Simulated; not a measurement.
# Ga2SbAs: vibrations against volume

Aim: for Ga2SbAs, find the equilibrium cell, tighten the relaxation for response calculations and follow the modes with volume.

Method: DFT PBEsol, scalar-relativistic, plane waves, PAW.

**1. The starting structure**

Symmetry: R3m, No. 160, trigonal system. Conventional cell: a = 4.144 Å, b = 4.144 Å, c = 20.300 Å, α = 90.00°, β = 90.00°, γ = 120.00°. Ga (site symmetry 3m) is surrounded by 3 Sb at 2.52 Å and 1 As at 2.59 Å. Around Ga (site symmetry 3m) lie 1 Sb at 2.49 Å and 3 As at 2.56 Å. Around Sb (site symmetry 3m) lie 4 Ga at 2.49 to 2.52 Å. As (site symmetry 3m) is surrounded by 4 Ga at 2.56 to 2.59 Å.

Coordinates:

```
Ga Sb As
1.0
     2.07215    1.19635    6.76680
    -2.07215    1.19635    6.76680
     0.00000   -2.39271    6.76680
Ga Sb As
2 1 1
Direct
  0.00244 0.00244 0.00244
  0.49751 0.49751 0.49751
  0.37498 0.37498 0.37498
  0.87507 0.87507 0.87507
```

This is a trial structure built by rule; it need not be a known or stable form of this composition.

**2. Probe: one point at the start**

Input file input.yaml:

```yaml
crystal:
  lattice:
    - [2.0721451861, 1.196353581, 6.7668010017]
    - [-2.0721451861, 1.196353581, 6.7668010017]
    - [0.0, -2.392707162, 6.7668010017]
  atoms:
    - { symbol: Ga, position: [0.0024443, 0.0024443, 0.0024443] }
    - { symbol: Ga, position: [0.49750896, 0.49750896, 0.49750896] }
    - { symbol: Sb, position: [0.37498022, 0.37498022, 0.37498022] }
    - { symbol: As, position: [0.87506653, 0.87506653, 0.87506653] }
basis:
  ecutwfc: 420
kpoints:
  mp_grid: { grid: [6, 6, 6] }
hamiltonian:
  xc: pbesol
scf:
  occupations: { method: gaussian, width: 0.1 }
output:
  forces: true
  stress: true
  eigenvalues: true
```

The run is started by

```bash
$ dft run input.yaml --threads 2 --pin off --max-ram 6144MiB --backend cpu --events-out ev --progress --plain --runs-dir out
```

Output, shortened:

```text
Warning: RAYON_NUM_THREADS=2 ignored (pool sized by the plan → 2); use --threads N
[...]
Pseudopotentials: kind: paw
Pseudopotential: Ga, paw, valence charge 13, recommended cutoff 420 eV (normal), Ga.paw
Pseudopotential: Sb, paw, valence charge 15, recommended cutoff 420 eV (normal), Sb.paw
Pseudopotential: As, paw, valence charge 15, recommended cutoff 420 eV (normal), As.paw
Functional definition: PBEsol
[...]
Crystal: 4 atoms, lattice volume = 100.650 Å³
Basis set: ecut = 420 eV, 1919 PW (Γ), FFT grids on a1−a3, a2−a3, a3, exchange–correlation on 60×60×96 points (8 copies of the dense FFT grid, shifted against one another)
Bands: 34, of which v1, the nominal top of the filled ones, is band 28 counted from 1 (27 counted from 0)
[...]
SCF converged after 7 iterations
Free energy (F): -18707.968590 eV
[...]
E sigma→0 (E₀):  -18707.968198 eV
Entropy (-TS):   -0.000784 eV (-0.196 meV/atom)
Fermi energy:    8.060247 eV
[...]
--- Forces (eV/Å), atoms counted from 1 ---
  atom   1  Ga    -0.00000000     0.00000000    -1.49736441
  atom   2  Ga    -0.00000000    -0.00000000     1.84873263
  atom   3  Sb     0.00000000    -0.00000000    -0.41057835
  atom   4  As    -0.00000000     0.00000000     0.05919918
[...]
--- Stress (GPa, compression-positive) ---
        1.968448       0.000000       0.000000
        0.000000       1.968448      -0.000000
        0.000000      -0.000000       2.009631
  P = ⅓ Tr σ = 1.9822 GPa (19.822 kbar)
--- Band table (eV; the first three rows and the last of 32) ---
[...]
```

Wall time 4.5 s (2 threads of Arm Neoverse V2, shared host); peak memory 0.39 GiB.

Stress or forces are large, so a loose relaxation on a coarse mesh comes first.

**3. Rough relaxation on the coarse mesh**

input.yaml: that of step 2 with these lines changed.

```diff
@@ -22 +22,6 @@
   eigenvalues: true
+relax:
+  adjacent_minimum: "off"
+  f_tol: 0.05
+  max_steps: 80
+  cell: { stress_tol: 0.5 }
```

The run is started by

```bash
$ dft run input.yaml --threads 2 --pin off --max-ram 6144MiB --backend cpu --events-out ev --progress --plain --runs-dir out
```

Output:

```text
Warning: RAYON_NUM_THREADS=2 ignored (pool sized by the plan → 2); use --threads N
basis.fft_grid_basis auto: the FFT boxes are laid along the combinations [[1, 0, -1], [0, 1, -1], [0, 0, 1]] of the cell's own vectors, 4.144, 4.144 and 7.177 Å long. The dense box has 30×30×48 points. Along the cell's own vectors, as sized, it would have 48×48×48, 2.56 times as many. Of the 6 symmetry operations that the crystal satisfies within crystal.symmetry.tolerance (time reversal apart; of a slab, those that keep its plane) the dense box along the cell's own vectors carries 6, and the one as laid loses 4 of those. basis.fft_grid_basis: typed keeps the cell's own vectors: state it where this run's energies or levels are differenced outside the engine with another run's, or held beside a run that keeps those vectors.
Engine: dft, aarch64-unknown-linux-gnu
[... 5 set-up lines as earlier in the session ...]
  exchange = pbesol_x
  correlation = pbesol_c
Crystal: 4 atoms, lattice volume = 100.650 Å³
Basis set: ecut = 420 eV, 1919 PW (Γ), FFT grids on a1−a3, a2−a3, a3, exchange–correlation on 60×60×96 points (8 copies of the dense FFT grid, shifted against one another)
Bands: 34, of which v1, the nominal top of the filled ones, is band 28 counted from 1 (27 counted from 0)
Symmetry: 6 space group operations
Space group: R3m (ITA 160), of the structure as read, at distance tolerance 4.7e-5 Å
k-points: 32 of 216 (time reversal used)
Non-local potential: Ga, projectors of the file, l = 0: 2, l = 1: 2, l = 2: 3, l = 3: 1
Non-local potential: Sb, projectors of the file, l = 0: 2, l = 1: 2, l = 2: 2, l = 3: 2
Non-local potential: As, projectors of the file, l = 0: 2, l = 1: 2, l = 2: 3, l = 3: 1
PAW form: soft (Blöchl's): semilocal exchange-correlation on the pseudo side does not see the compensation charge
PAW frozen core: Ga, regenerated for the run's functional, and the local potential with it (the file was generated under x = pbe(κ = 0.804, μ = 0.2195149727645171), c = pbe(β = 0.06672455060314922))
PAW frozen core: Sb, regenerated for the run's functional, and the local potential with it (the file was generated under x = pbe(κ = 0.804, μ = 0.2195149727645171), c = pbe(β = 0.06672455060314922))
PAW frozen core: As, regenerated for the run's functional, and the local potential with it (the file was generated under x = pbe(κ = 0.804, μ = 0.2195149727645171), c = pbe(β = 0.06672455060314922))
PAW one-centre angular grid: Ga, 590 points (default); XC on 64 Gauss nodes
PAW one-centre angular grid: Sb, 590 points (default); XC on 64 Gauss nodes
PAW one-centre angular grid: As, 590 points (default); XC on 64 Gauss nodes
Initial density: superposition of atomic densities (neutral atoms: chi_scale 0, normalization atom), corrected by the library's trained network
Initial wavefunctions: pseudopotential atomic-orbital guess
Functional: x = pbesol(κ = 0.804, μ = 0.12345679012345678), c = pbesol(β = 0.046)
SCF iter   1: F=—  HF=-18707.975849 eV  |F-HF|=—  |Δ(HF+E_count)|=         —  Δρ=3.04e-3  dr2=1.44e-2  ethr=1.77e-3  ⟨swp⟩=6.2  Hψ=4494  notcnv=0
preconditioner: auto → Resta (q_TF=auto, 2.474 Å⁻¹)  ε∞=3.4  [insulator: Δε(μ)=0.393 eV  Ē_g=14.236 eV  σ=0.100 eV  W_gap=0.57  n_scr=28 (ndim 8)  ℏωp=22.2 eV  f_vac=0.085  D(μ)=0.16/eV (n_scr^D=0)  ε∞_Penn≈3.4]
SCF iter   2: F=—  HF=-18707.968832 eV  |F-HF|=—  |Δ(HF+E_count)|=   7.02e-3  Δρ=1.57e-3  dr2=3.33e-3  ethr=2.57e-5  ⟨swp⟩=2.3  Hψ=2066  notcnv=0
SCF iter   3: F=—  HF=-18707.968495 eV  |F-HF|=—  |Δ(HF+E_count)|=   3.37e-4  Δρ=4.57e-4  dr2=3.60e-4  ethr=5.95e-6  ⟨swp⟩=2.0  Hψ=1780  notcnv=0
SCF iter   4: F=—  HF=-18707.968555 eV  |F-HF|=—  |Δ(HF+E_count)|=   5.95e-5  Δρ=2.02e-4  dr2=7.59e-5  ethr=6.43e-7  ⟨swp⟩=2.0  Hψ=1940  notcnv=0
SCF iter   5: F=—  HF=-18707.968582 eV  |F-HF|=—  |Δ(HF+E_count)|=   2.79e-5  Δρ=1.16e-4  dr2=1.23e-5  ethr=1.35e-7  ⟨swp⟩=2.0  Hψ=1620  notcnv=0
SCF iter   6: F=—  HF=-18707.968588 eV  |F-HF|=—  |Δ(HF+E_count)|=   5.44e-6  Δρ=3.20e-5  dr2=9.69e-7  ethr=2.20e-8  ⟨swp⟩=2.0  Hψ=1620  notcnv=0
SCF iter   7: F=-18707.968590 eV  HF=-18707.968590 eV  |F-HF|=5.43e-8  |Δ(HF+E_count)|=   1.69e-6  Δρ=1.16e-5  dr2=9.99e-8  ethr=1.79e-10  ⟨swp⟩=7.5  Hψ=5483  notcnv=0
SCF 1 converged in 7 iterations: F = -18707.968590 eV  dr2 = 9.99e-8
relax step   1: F+E_penalty+E_count = -18707.96858962 eV  Δ(F+E_penalty+E_count) = +0.000e0 eV  max|allowed force component| = 1.849e0 eV/Å  Δτ_max = 0.0000 Å  P = +1.982 GPa  Ω = 100.650 Å³  (7 SCF iters, dr2 threshold 1.00e-7 eV, accepted)
Crystal: 4 atoms, lattice volume = 102.824 Å³
Basis set: ecut = 420 eV, 1973 PW (Γ), FFT grids on a1−a3, a2−a3, a3, exchange–correlation on 60×60×96 points (8 copies of the dense FFT grid, shifted against one another)
Initial density: handed on by an earlier stage of this run
Initial wavefunctions: those handed on with the density
iter 1 solved again at ethr=3.45e-4 eV; its pass at ethr=3.10e-3 eV (dr2=1.93e-1 eV) is discarded
SCF iter   1: F=—  HF=-18708.255517 eV  |F-HF|=—  |Δ(HF+E_count)|=         —  Δρ=1.52e-2  dr2=1.95e-1  ethr=3.45e-4  ⟨swp⟩=1.0  Hψ=5759  notcnv=0
preconditioner: auto → Kerker (q_TF=auto, 2.466 Å⁻¹)  [metal: Δε(μ)=0.091 eV  Ē_g=14.230 eV  σ=0.100 eV  W_gap=0.45  n_scr=28 (ndim 8)  ℏωp=22.0 eV  f_vac=0.078  D(μ)=0.38/eV (n_scr^D=0)]
SCF iter   2: F=—  HF=-18708.230998 eV  |F-HF|=—  |Δ(HF+E_count)|=   2.45e-2  Δρ=7.89e-3  dr2=9.07e-2  ethr=3.45e-4  ⟨swp⟩=2.1  Hψ=1263  notcnv=0
SCF iter   3: F=—  HF=-18708.217650 eV  |F-HF|=—  |Δ(HF+E_count)|=   1.33e-2  Δρ=2.06e-3  dr2=1.64e-2  ethr=1.62e-4  ⟨swp⟩=2.1  Hψ=1700  notcnv=0
SCF iter   4: F=—  HF=-18708.213514 eV  |F-HF|=—  |Δ(HF+E_count)|=   4.14e-3  Δρ=1.57e-3  dr2=7.22e-3  ethr=2.92e-5  ⟨swp⟩=2.0  Hψ=1527  notcnv=0
SCF iter   5: F=—  HF=-18708.211802 eV  |F-HF|=—  |Δ(HF+E_count)|=   1.71e-3  Δρ=4.66e-4  dr2=1.14e-3  ethr=1.29e-5  ⟨swp⟩=2.0  Hψ=1491  notcnv=0
SCF iter   6: F=—  HF=-18708.211707 eV  |F-HF|=—  |Δ(HF+E_count)|=   9.50e-5  Δρ=2.40e-4  dr2=1.18e-4  ethr=2.03e-6  ⟨swp⟩=2.1  Hψ=1710  notcnv=0
SCF iter   7: F=—  HF=-18708.211688 eV  |F-HF|=—  |Δ(HF+E_count)|=   1.87e-5  Δρ=1.31e-4  dr2=3.01e-5  ethr=2.10e-7  ⟨swp⟩=2.0  Hψ=1988  notcnv=0
SCF iter   8: F=—  HF=-18708.211684 eV  |F-HF|=—  |Δ(HF+E_count)|=   4.34e-6  Δρ=6.11e-5  dr2=7.91e-6  ethr=5.37e-8  ⟨swp⟩=2.0  Hψ=1971  notcnv=0
SCF iter   9: F=—  HF=-18708.211689 eV  |F-HF|=—  |Δ(HF+E_count)|=   5.53e-6  Δρ=2.93e-5  dr2=1.50e-6  ethr=1.41e-8  ⟨swp⟩=2.0  Hψ=1977  notcnv=0
SCF iter  10: F=-18708.211690 eV  HF=-18708.211690 eV  |F-HF|=1.18e-7  |Δ(HF+E_count)|=   2.46e-7  Δρ=1.38e-5  dr2=3.12e-7  ethr=7.14e-10  ⟨swp⟩=7.1  Hψ=5287  notcnv=0
SCF 2 converged in 10 iterations: F = -18708.211690 eV  dr2 = 3.12e-7
relax step   2: F+E_penalty+E_count = -18708.21168962 eV  Δ(F+E_penalty+E_count) = -2.431e-1 eV  max|allowed force component| = 2.851e-1 eV/Å  Δτ_max = 0.1954 Å  P = -0.245 GPa  Ω = 102.824 Å³  energy of the carried Pulay correction = -4.448e-4 eV  (10 SCF iters, dr2 threshold 4.00e-7 eV, accepted)
Crystal: 4 atoms, lattice volume = 102.710 Å³
iter 1 solved again at ethr=6.04e-6 eV; its pass at ethr=3.10e-3 eV (dr2=3.38e-3 eV) is discarded
SCF iter   1: F=—  HF=-18708.225585 eV  |F-HF|=—  |Δ(HF+E_count)|=         —  Δρ=2.46e-3  dr2=3.64e-3  ethr=6.04e-6  ⟨swp⟩=2.1  Hψ=5197  notcnv=0
preconditioner: auto → Kerker (q_TF=auto, 2.466 Å⁻¹)  [metal: Δε(μ)=0.076 eV  Ē_g=14.145 eV  σ=0.100 eV  W_gap=0.40  n_scr=28 (ndim 8)  ℏωp=22.0 eV  f_vac=0.072  D(μ)=0.45/eV (n_scr^D=0)]
SCF iter   2: F=—  HF=-18708.225045 eV  |F-HF|=—  |Δ(HF+E_count)|=   5.41e-4  Δρ=1.28e-3  dr2=1.44e-3  ethr=6.04e-6  ⟨swp⟩=1.0  Hψ=1088  notcnv=0
SCF iter   3: F=—  HF=-18708.224775 eV  |F-HF|=—  |Δ(HF+E_count)|=   2.70e-4  Δρ=2.14e-4  dr2=1.92e-4  ethr=2.56e-6  ⟨swp⟩=2.0  Hψ=1642  notcnv=0
SCF iter   4: F=—  HF=-18708.224762 eV  |F-HF|=—  |Δ(HF+E_count)|=   1.33e-5  Δρ=1.75e-4  dr2=5.79e-5  ethr=3.43e-7  ⟨swp⟩=2.0  Hψ=1667  notcnv=0
SCF iter   5: F=—  HF=-18708.224731 eV  |F-HF|=—  |Δ(HF+E_count)|=   3.06e-5  Δρ=6.42e-5  dr2=1.91e-5  ethr=1.03e-7  ⟨swp⟩=2.0  Hψ=1510  notcnv=0
SCF iter   6: F=—  HF=-18708.224730 eV  |F-HF|=—  |Δ(HF+E_count)|=   4.64e-7  Δρ=2.86e-5  dr2=1.41e-6  ethr=3.42e-8  ⟨swp⟩=2.0  Hψ=1251  notcnv=0
SCF iter   7: F=-18708.224731 eV  HF=-18708.224731 eV  |F-HF|=1.31e-8  |Δ(HF+E_count)|=   1.94e-7  Δρ=9.82e-6  dr2=2.18e-7  ethr=7.14e-10  ⟨swp⟩=6.9  Hψ=5027  notcnv=0
SCF 3 converged in 7 iterations: F = -18708.224731 eV  dr2 = 2.18e-7
relax step   3: F+E_penalty+E_count = -18708.22473064 eV  Δ(F+E_penalty+E_count) = -1.304e-2 eV  max|allowed force component| = 1.017e-1 eV/Å  Δτ_max = 0.0325 Å  P = -0.167 GPa  Ω = 102.710 Å³  energy of the carried Pulay correction = -4.215e-4 eV  (7 SCF iters, dr2 threshold 4.00e-7 eV, accepted)
Crystal: 4 atoms, lattice volume = 102.458 Å³
iter 1 solved again at ethr=7.28e-7 eV; its pass at ethr=3.10e-3 eV (dr2=4.07e-4 eV) is discarded
SCF iter   1: F=—  HF=-18708.225907 eV  |F-HF|=—  |Δ(HF+E_count)|=         —  Δρ=8.56e-4  dr2=4.35e-4  ethr=7.28e-7  ⟨swp⟩=2.1  Hψ=5159  notcnv=0
preconditioner: auto → Kerker (q_TF=auto, 2.467 Å⁻¹)  [metal: Δε(μ)=0.073 eV  Ē_g=14.158 eV  σ=0.100 eV  W_gap=0.36  n_scr=28 (ndim 8)  ℏωp=22.0 eV  f_vac=0.073  D(μ)=0.37/eV (n_scr^D=0)]
SCF iter   2: F=—  HF=-18708.225833 eV  |F-HF|=—  |Δ(HF+E_count)|=   7.37e-5  Δρ=4.55e-4  dr2=1.74e-4  ethr=7.28e-7  ⟨swp⟩=1.0  Hψ=1088  notcnv=0
SCF iter   3: F=—  HF=-18708.225794 eV  |F-HF|=—  |Δ(HF+E_count)|=   3.88e-5  Δρ=8.17e-5  dr2=2.33e-5  ethr=3.11e-7  ⟨swp⟩=2.0  Hψ=1631  notcnv=0
SCF iter   4: F=—  HF=-18708.225793 eV  |F-HF|=—  |Δ(HF+E_count)|=   1.39e-6  Δρ=6.56e-5  dr2=7.40e-6  ethr=4.17e-8  ⟨swp⟩=2.0  Hψ=1666  notcnv=0
SCF iter   5: F=—  HF=-18708.225789 eV  |F-HF|=—  |Δ(HF+E_count)|=   3.81e-6  Δρ=2.28e-5  dr2=2.19e-6  ethr=1.32e-8  ⟨swp⟩=2.0  Hψ=1602  notcnv=0
SCF iter   6: F=-18708.225789 eV  HF=-18708.225789 eV  |F-HF|=1.45e-7  |Δ(HF+E_count)|=   1.15e-8  Δρ=1.08e-5  dr2=2.91e-7  ethr=7.14e-10  ⟨swp⟩=3.1  Hψ=4352  notcnv=0
SCF 4 converged in 6 iterations: F = -18708.225789 eV  dr2 = 2.91e-7
relax step   4: F+E_penalty+E_count = -18708.22578883 eV  Δ(F+E_penalty+E_count) = -1.058e-3 eV  max|allowed force component| = 5.947e-3 eV/Å  Δτ_max = 0.0131 Å  P = -0.011 GPa  Ω = 102.458 Å³  energy of the carried Pulay correction = -3.705e-4 eV  (6 SCF iters, dr2 threshold 4.00e-7 eV, accepted)
Basis set: ecut = 420 eV, 1973 PW (Γ), FFT grids on a1−a3, a2−a3, a3, exchange–correlation on 60×60×100 points (8 copies of the dense FFT grid, shifted against one another)
Initial wavefunctions: pseudopotential atomic-orbital guess (no wavefunctions were taken with the density)
iter 1 solved again at ethr=5.45e-7 eV; its pass at ethr=3.10e-3 eV (dr2=3.05e-4 eV) is discarded
SCF iter   1: F=—  HF=-18708.225069 eV  |F-HF|=—  |Δ(HF+E_count)|=         —  Δρ=3.29e-4  dr2=2.71e-6  ethr=5.45e-7  ⟨swp⟩=3.0  Hψ=6862  notcnv=0
preconditioner: auto → Kerker (q_TF=auto, 2.467 Å⁻¹)  [metal: Δε(μ)=0.077 eV  Ē_g=14.159 eV  σ=0.100 eV  W_gap=0.38  n_scr=28 (ndim 8)  ℏωp=22.0 eV  f_vac=0.074  D(μ)=0.36/eV (n_scr^D=0)]
SCF iter   2: F=—  HF=-18708.225894 eV  |F-HF|=—  |Δ(HF+E_count)|=   8.25e-4  Δρ=1.68e-4  dr2=9.05e-7  ethr=4.83e-9  ⟨swp⟩=2.0  Hψ=1664  notcnv=0
SCF iter   3: F=—  HF=-18708.226161 eV  |F-HF|=—  |Δ(HF+E_count)|=   2.67e-4  Δρ=2.58e-5  dr2=1.26e-7  ethr=1.62e-9  ⟨swp⟩=2.0  Hψ=1651  notcnv=0
SCF iter   4: F=—  HF=-18708.226167 eV  |F-HF|=—  |Δ(HF+E_count)|=   5.90e-6  Δρ=3.68e-6  dr2=6.60e-8  ethr=2.24e-10  ⟨swp⟩=2.0  Hψ=1470  notcnv=0
SCF iter   5: F=—  HF=-18708.226167 eV  |F-HF|=—  |Δ(HF+E_count)|=   2.87e-9  Δρ=2.20e-6  dr2=2.76e-8  ethr=1.18e-10  ⟨swp⟩=1.1  Hψ=1090  notcnv=0
SCF iter   6: F=-18708.226167 eV  HF=-18708.226167 eV  |F-HF|=1.38e-9  |Δ(HF+E_count)|=   1.74e-9  Δρ=8.28e-7  dr2=1.29e-9  ethr=7.14e-12  ⟨swp⟩=3.0  Hψ=4313  notcnv=0
SCF 5 converged in 6 iterations: F = -18708.226167 eV  dr2 = 1.29e-9
relax step   5: F+E_penalty+E_count = -18708.22616685 eV  Δ(F+E_penalty+E_count) = -3.780e-4 eV  max|allowed force component| = 6.102e-3 eV/Å  Δτ_max = 0.0000 Å  P = -0.012 GPa  Ω = 102.458 Å³  stress off target by 1.23e-1 GPa  SCF on the basis re-selected at this cell (its energy is not comparable with the rows above)  (6 SCF iters)
basis re-selected at this cell: Δ(F+E_penalty+E_count) = -3.780e-4 eV, ΔP = -0.001 GPa vs the last step (what re-selecting the basis moved, of the pressure what is left beyond the Pulay correction that the steps carried, after the strain that the cell walked since its last selection, with what the two solves' SCF thresholds leave and, on support functions, any second-order correction that the steps lacked; it is no measure of the basis error at this ecutwfc). The dense FFT grid was sized anew with the basis: this SCF ran on 30×30×50 points, the steps before it on 30×30×48, so part of this shift can come from that change (see relax.cell in the input reference). This SCF's stress stands 1.23e-1 GPa from its target on what of the cell is left free (relax.cell.stress_tol is 5.00e-1 GPa) and its largest allowed force component is 6.10e-3 eV/Å (relax.f_tol is 5.00e-2 eV/Å): within both
SCF converged after 6 iterations
Free energy (F): -18708.226167 eV
Harris-Foulkes:  -18708.226167 eV  (|F-HF|=1.38e-9)
Internal energy: -18708.224353 eV  (E = F + TS)
E sigma→0 (E₀):  -18708.225260 eV
Entropy (-TS):   -0.001814 eV (-0.453 meV/atom)
Fermi energy:    7.960691 eV
--- Per-component energies (eV) ---
  E_band       = -583.575783
  E_kinetic    = 542.806598
  E_local      = -7881.104782  (includes V_loc(G=0)·N_el)
  E_nonlocal   = 548.052598
  E_hartree    = 3792.790732
  E_xc         = -352.898646
  E_vxc        = -291.719546  (∫ρ·V_xc dr)
  E_paw        = -10192.499064  (= ΣΔE_a)
  E_vpaw       = -1087.193038  (= ΣTr[D̂ρ^β])
  E_aug_tail   = -0.000228  (compensation charges beyond the density's cutoff)
  E_ewald      = -5168.395801
  E_core_change = 3.024241  (= ΣΔE_core)
  E_smearing   = -0.001814  (= −TS)
  E_closure    = 0.000000  (closes the sum)
  Σ components = -18708.226167   (vs F -18708.226167, Δ=0.00e0)
--- Forces (eV/Å), atoms counted from 1 ---
  atom   1  Ga    -0.00000000     0.00000000    -0.00282703
  atom   2  Ga    -0.00000000     0.00000000     0.00610335
  atom   3  Sb     0.00000000    -0.00000000     0.00084702
  atom   4  As     0.00000000    -0.00000000    -0.00411923
  max |Σ_I F_I| component: 4.10e-6 eV/Å
--- Stress (GPa, compression-positive) ---
        0.042876       0.000000       0.000000
        0.000000       0.042876       0.000000
        0.000000       0.000000      -0.122712
  P = ⅓ Tr σ = -0.0123 GPa (-0.123 kbar)
--- Band table (eV; the first three rows and the last of 32) ---
  k-point 0: bands = ["-27.7161", "-27.7161", "-27.7101", "-27.7040", "-27.7040", "-20.6657", "-20.6607", "-20.6607", "-20.6368", "-20.6368", "-7.2904", "-7.2530", "-7.2530", "-7.2048", "-7.2048", "-7.0483", "-7.0067", "-7.0067", "-6.9548", "-6.9548", "-4.4761", "-2.5227", "1.2491", "6.4339", "6.4339", "7.3091", "7.7205", "7.9938", "7.9938", "8.9994", "10.9586", "10.9586", "11.0092", "11.9088"]
  k-point 1: bands = ["-27.7161", "-27.7159", "-27.7099", "-27.7040", "-27.7040", "-20.6649", "-20.6611", "-20.6599", "-20.6370", "-20.6357", "-7.2943", "-7.2556", "-7.2481", "-7.2070", "-7.2041", "-7.0451", "-7.0126", "-7.0023", "-6.9575", "-6.9550", "-4.2257", "-2.3149", "1.3641", "4.6907", "5.6420", "6.1076", "7.1269", "7.3176", "9.0918", "10.0795", "10.7287", "11.6686", "11.8863", "12.3443"]
  k-point 2: bands = ["-27.7162", "-27.7156", "-27.7097", "-27.7042", "-27.7040", "-20.6643", "-20.6607", "-20.6585", "-20.6374", "-20.6334", "-7.3083", "-7.2541", "-7.2394", "-7.2109", "-7.2012", "-7.0475", "-7.0158", "-6.9945", "-6.9626", "-6.9542", "-3.5741", "-1.8464", "1.3140", "3.0762", "3.9487", "5.6093", "5.8767", "6.4534", "9.3745", "10.0122", "11.1091", "12.6838", "13.2389", "13.3142"]
  k-point 31: bands = ["-27.7161", "-27.7161", "-27.7101", "-27.7040", "-27.7040", "-20.6657", "-20.6607", "-20.6607", "-20.6368", "-20.6368", "-7.2895", "-7.2527", "-7.2527", "-7.2045", "-7.2045", "-7.0506", "-7.0073", "-7.0073", "-6.9549", "-6.9549", "-4.1791", "-3.2029", "3.5156", "3.7520", "6.5938", "6.5938", "7.5906", "7.5906", "8.1115", "9.5368", "11.7132", "11.7132", "11.9565", "11.9565"]
--- Relaxed structure (4 steps of the walk, 4 accepted, 1 SCFs on fresh bases) ---
  F+E_penalty+E_count = -18708.22616685 eV   max|allowed force component| = 6.102e-3 eV/Å   (the final SCF, on the basis selected at the relaxed cell)
  cell:  # Å, volume = 102.4583 Å³
    - [2.084069112244626, 1.2032378629642189, 6.8097659126602155]
    - [-2.084069112244626, 1.2032378629642189, 6.8097659126602155]
    - [-1.0190784463416357e-18, -2.406475725928439, 6.8097659126602155]
  atoms:
    - { symbol: Ga, position: [-0.005134150079775426, -0.005134150079775426, -0.005134150079775426] }
    - { symbol: Ga, position: [0.504891220000404, 0.504891220000404, 0.5048912200004041] }
    - { symbol: Sb, position: [0.37528435155687545, 0.37528435155687545, 0.37528435155687545] }
    - { symbol: As, position: [0.8749585885224956, 0.8749585885224956, 0.8749585885224956] }
```

Run time: 26 s. Hardware: 2 threads of Arm Neoverse V2, shared host; peak memory 0.42 GiB.

The steps of the relaxation:

| step | E - E(step 1) (eV/cell) | largest force component (eV/Å) | pressure (GPa) | volume (Å³) |
| --- | --- | --- | --- | --- |
| 1 | 0.0000 | 1.8487 | 1.98 | 100.65 |
| 2 | -0.2431 | 0.2851 | -0.24 | 102.82 |
| 3 | -0.2561 | 0.1017 | -0.17 | 102.71 |
| 4 | -0.2572 | 0.0059 | -0.01 | 102.46 |
| 5 | -0.2576 | 0.0061 | -0.01 | 102.46 |

Step 1 is the start. Step 5 repeats the geometry before it on a plane-wave basis chosen anew for that cell, so its energy need not be comparable with the rows above.

Lengths and angles in the start's conventional setting:

|  | before | after | change |
| --- | --- | --- | --- |
| a (Å) | 4.144 | 4.168 | +0.6 % |
| b (Å) | 4.144 | 4.168 | +0.6 % |
| c (Å) | 20.300 | 20.429 | +0.6 % |
| volume (Å³/atom) | 25.16 | 25.61 | +1.8 % |
| shortest distance (Å) | 2.487 | 2.450 | -1.5 % |
| space group (0.01 Å) | R3m | R3m | same |

The run keeps the 6 symmetry operations of the start, so it could not have lowered the symmetry.

(Part 1 of 4 ends here.)
